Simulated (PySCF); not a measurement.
# KF (SMILES [F][K]): M06-L/def2-TZVPP

Aim: the energy change on altering one bond length of KF at M06-L/def2-TZVPP, from 2 runs. The job is set up through a Python script.

The calculation is run with PySCF 2.14.0.

4 further runs of the same task are left out: 4 set aside as unsound or not needed.

### Step 1. The system as given

The species is KF (2 atoms), meant as a singlet with charge 0. SMILES: `[F][K]`. The shape is that of a PBE0-D4/def2-TZVP optimisation.

Bond lengths: F1–K2 2.188 Å.

### Step 2. The energy at M06-L/def2-TZVPP

File job.py:

```python
from pyscf import gto, dft

system = gto.M(
    atom='''
F      1.787870    -0.684837     0.888927
K     -1.732123     0.571075    -0.881179
''',
    basis='def2-tzvpp',
    max_memory=1860,
    unit='bohr',
    verbose=3,
)

myscf = dft.RKS(system, xc='m06-l')
myscf.conv_tol = 1e-10
myscf.grids.level = 5
myscf.kernel()
if not myscf.converged:
    myscf = myscf.newton().run(myscf.mo_coeff, myscf.mo_occ)

energy = myscf.e_tot
print(f'total energy: {energy:.8f} hartree')
```

On the command line:

```console
$ OMP_NUM_THREADS=1 python job.py
```

Standard output:

```text
converged SCF energy = -699.832811676461
total energy: -699.83281168 hartree
```

It took 7.2 s on 1 thread of Arm Neoverse V2, shared host; peak memory 0.33 GiB.

### Step 3. The distorted shape

File calc.py:

```python
from pyscf import gto, dft

mol = gto.M(
    atom=[
    ('F', (2.436278, -0.894086, 1.219769)),
    ('K', (-0.916600, 0.302200, -0.466300)),
],
    charge=0,
    verbose=3,
    spin=0,
    basis='def2-tzvpp',
    max_memory=1860,
)

myscf = dft.RKS(mol, xc='m06-l')
myscf.conv_tol = 1e-10
myscf.grids.level = 5
myscf.kernel()
if not myscf.converged:
    myscf = myscf.newton().run(myscf.mo_coeff, myscf.mo_occ)

energy = myscf.e_tot
print('E(%s) = %.9f' % ('M06-L', energy))
```

On the command line:

```console
$ OMP_NUM_THREADS=1 python calc.py
```

Standard output:

```text
SCF not converged.
SCF energy = -699.747861563117
converged SCF energy = -699.748269848325
E(M06-L) = -699.748269848
```

Run time: 41 s. Hardware: 1 thread of Arm Neoverse V2, shared host; peak memory 0.43 GiB.

### Step 4. Results

Level: M06-L/def2-TZVPP.

| quantity | value |
| --- | --- |
| first shape: total energy | -699.83281 Eh |
| first shape: dipole moment | 8.57 D |
| first shape: HOMO energy | -4.58 eV |
| first shape: LUMO energy | -1.26 eV |
| first shape: HOMO–LUMO gap | 3.32 eV |
| distorted shape: total energy | -699.74827 Eh |
| distorted shape: dipole moment | 16.45 D |
| distorted shape: HOMO energy | -2.17 eV |
| distorted shape: LUMO energy | -1.98 eV |
| distorted shape: HOMO–LUMO gap | 0.19 eV |
| energy change with the F1–K2 bond stretched from 2.188 to 3.939 Å | 2.301 eV |

In words: With the F1–K2 bond stretched from 2.188 to 3.939 Å the energy rises by 2.30 eV (53 kcal/mol). The first shape isn't relaxed at this level, so the change isn't measured from a minimum.
